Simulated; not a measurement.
# YbSb2 (Cmcm): equation of state

Method: DFT PBE+U (U_eff = 6 eV on Yb 4f), scalar-relativistic, plane waves, PAW.

These runs use a low cutoff (300 eV) and a coarse mesh on purpose, to show what cheap settings give: their numbers aren't properties of the material.

## (1) The system as given

It takes space group Cmcm (No. 63, orthorhombic). The conventional cell has a = 4.611 Å, b = 16.881 Å, c = 4.331 Å, α = 90.00°, β = 90.00°, γ = 90.00°. Around Yb (site symmetry m2m) lie 10 Sb at 3.24 to 3.61 Å. Sb (site symmetry m2m) has 2 Sb at 2.99 Å and 4 Yb at 3.24 Å as nearest neighbours. Sb (site symmetry m2m) has 4 Sb at 3.17 Å and 4 Yb at 3.32 to 3.36 Å as nearest neighbours.

Structure file:

```xyz
6
Lattice="2.3056 -8.4404 0.0000 2.3056 8.4404 0.0000 0.0000 0.0000 4.3310" Properties=species:S:1:pos:R:3 pbc="T T T"
Yb    2.3056   -6.6981    3.2483
Yb    2.3056    6.6981    1.0828
Sb    2.3056   -1.0306    3.2483
Sb    2.3056    1.0306    1.0828
Sb    2.3056    4.1263    3.2483
Sb    2.3056   -4.1263    1.0828
```

An earlier run at PBE+U (U_eff = 6 eV on Yb 4f) left this cell at 28.094 Å³/atom and 0.00 GPa (4×4×4 mesh).

Volume factors to run: 0.980, 1.020, 0.960, 1.040.

## (2) Scaling the volume by 0.980

Contents of input.yaml:

```yaml
crystal:
  lattice:
    - [2.2900929064, -8.3837857517, 0.0]
    - [2.2900929064, 8.3837857517, 0.0]
    - [0.0, 0.0, 4.3019401101]
  atoms:
    - { symbol: Yb, position: [0.8967866687, 0.1032133313, 0.75], spin: 0.05 }
    - { symbol: Yb, position: [0.1032133313, 0.8967866687, 0.25], spin: 0.05 }
    - { symbol: Sb, position: [0.5610498485, 0.4389501515, 0.75] }
    - { symbol: Sb, position: [0.4389501515, 0.5610498485, 0.25] }
    - { symbol: Sb, position: [0.2555646334, 0.7444353666, 0.75] }
    - { symbol: Sb, position: [0.7444353666, 0.2555646334, 0.25] }
basis:
  ecutwfc: 300
  ecutrho_ratio: 4
kpoints:
  mp_grid: { grid: [4, 4, 4] }
hamiltonian:
  xc: pbe
  hubbard:
    sites:
      - { species: Yb, l: f, u_eff: 6.0, starting_ns: start.occupation_matrices }
    ns_hold: { iters: 6 }
scf:
  occupations: { method: gaussian, width: 0.05 }
  lower_state_search: "off"
output:
  forces: true
  stress: true
  eigenvalues: true
  populations: true
magnetization:
  spin_polarized: true
relax:
  f_tol: 0.01
  max_steps: 40
  cell: { stress_tol: 0.1, fix: [volume] }
```

start.occupation_matrices holds the open shells' occupation matrices from the neighbouring geometry.

Launch:

```console
$ dft run input.yaml --threads 4 --pin off --max-ram 10240MiB --backend cpu --events-out ev --progress --plain --runs-dir out
```

Q: Estimate wall time and peak memory on 4 threads of Arm Neoverse V1, shared host.

About 33 s, with a peak of 0.72 GiB.
